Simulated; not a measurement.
# Ge7I: what a guessed cell relaxes into

Aim: relax a trial structure of Ge7I and see where it ends.

Computed with an electronic-structure code (DFT PBE, scalar-relativistic, plane waves, PAW, unless a step's input says otherwise).

## (1) The starting structure

It takes space group Pm-3m (No. 221, cubic). The conventional cell has a = 5.724 Å, b = 5.724 Å, c = 5.724 Å, α = 90.00°, β = 90.00°, γ = 90.00°. Around Ge (site symmetry 4mm) lie 2 Ge at 1.89 to 1.95 Å. Ge (site symmetry m-3m) is surrounded by 6 Ge at 1.89 Å. I (site symmetry m-3m) is surrounded by 24 Ge at 4.16 Å.

As a file:

```cif
data_structure
_symmetry_space_group_name_H-M 'P 1'
_symmetry_Int_Tables_number 1
_cell_length_a 5.7245
_cell_length_b 5.7245
_cell_length_c 5.7245
_cell_angle_alpha 90.000
_cell_angle_beta 90.000
_cell_angle_gamma 90.000
_cell_volume 187.59
loop_
_atom_site_label
_atom_site_type_symbol
_atom_site_fract_x
_atom_site_fract_y
_atom_site_fract_z
_atom_site_occupancy
Ge1 Ge 0.17041 0.50000 0.50000 1
Ge2 Ge 0.82959 0.50000 0.50000 1
Ge3 Ge 0.50000 0.17041 0.50000 1
Ge4 Ge 0.50000 0.82959 0.50000 1
Ge5 Ge 0.50000 0.50000 0.17041 1
Ge6 Ge 0.50000 0.50000 0.82959 1
Ge7 Ge 0.50000 0.50000 0.50000 1
I1 I 0.00000 0.00000 0.00000 1
```

The cell is invented: random cell by space group and Wyckoff sites (Pm-3m, No. 221). Lengths come from tabulated atomic sizes and are only a guess.

## (2) Probe: one point on a coarse mesh

File input.yaml:

```yaml
crystal:
  lattice:
    - [5.72445134, 0.0, 0.0]
    - [0.0, 5.72445134, 0.0]
    - [0.0, 0.0, 5.72445134]
  atoms:
    - { symbol: Ge, position: [0.17040821, 0.5, 0.5] }
    - { symbol: Ge, position: [0.82959179, 0.5, 0.5] }
    - { symbol: Ge, position: [0.5, 0.17040821, 0.5] }
    - { symbol: Ge, position: [0.5, 0.82959179, 0.5] }
    - { symbol: Ge, position: [0.5, 0.5, 0.17040821] }
    - { symbol: Ge, position: [0.5, 0.5, 0.82959179] }
    - { symbol: Ge, position: [0.5, 0.5, 0.5] }
    - { symbol: I, position: [0.0, 0.0, 0.0] }
basis:
  ecutwfc: 420
kpoints:
  mp_grid: { grid: [4, 4, 4] }
hamiltonian:
  xc: pbe
scf:
  occupations: { method: gaussian, width: 0.1 }
  lower_state_search: "off"
output:
  forces: true
  stress: true
  eigenvalues: true
```

Command:

```console
$ dft run input.yaml --threads 1 --pin off --max-ram 2560MiB --backend cpu --events-out ev --progress --plain --runs-dir out
```

What it wrote, shortened:

```text
[...]
SCF converged after 8 iterations
Free energy (F): -37544.875834 eV
[...]
E sigma→0 (E₀):  -37544.859003 eV
Entropy (-TS):   -0.033661 eV (-4.208 meV/atom)
Fermi energy:    8.306819 eV
[...]
--- Forces (eV/Å), atoms counted from 1 ---
  atom   1  Ge    -7.56393153    -0.00000000     0.00000000
  atom   2  Ge     7.56393153     0.00000000     0.00000000
  atom   3  Ge     0.00000000    -7.56393153     0.00000000
  atom   4  Ge    -0.00000000     7.56393153     0.00000000
  atom   5  Ge     0.00000000     0.00000000    -7.56393153
  atom   6  Ge     0.00000000     0.00000000     7.56393153
  atom   7  Ge     0.00000000    -0.00000000     0.00000000
  atom   8  I      0.00000000    -0.00000000     0.00000000
[...]
--- Stress (GPa, compression-positive) ---
       69.108042       0.000000       0.000000
        0.000000      69.108042       0.000000
        0.000000       0.000000      69.108042
  P = ⅓ Tr σ = 69.1080 GPa (691.080 kbar)
--- Band table (eV; the first three rows and the last of 10) ---
[...]
```

Run time: 17 s. Hardware: 1 thread of Arm Neoverse N1, shared host; peak memory 0.45 GiB.

Read-out: pressure 69.1 GPa, largest force 7.56 eV/Å, gap on this mesh none (metal). A cheap, loose relaxation comes first.

[end of part 1 of 4]
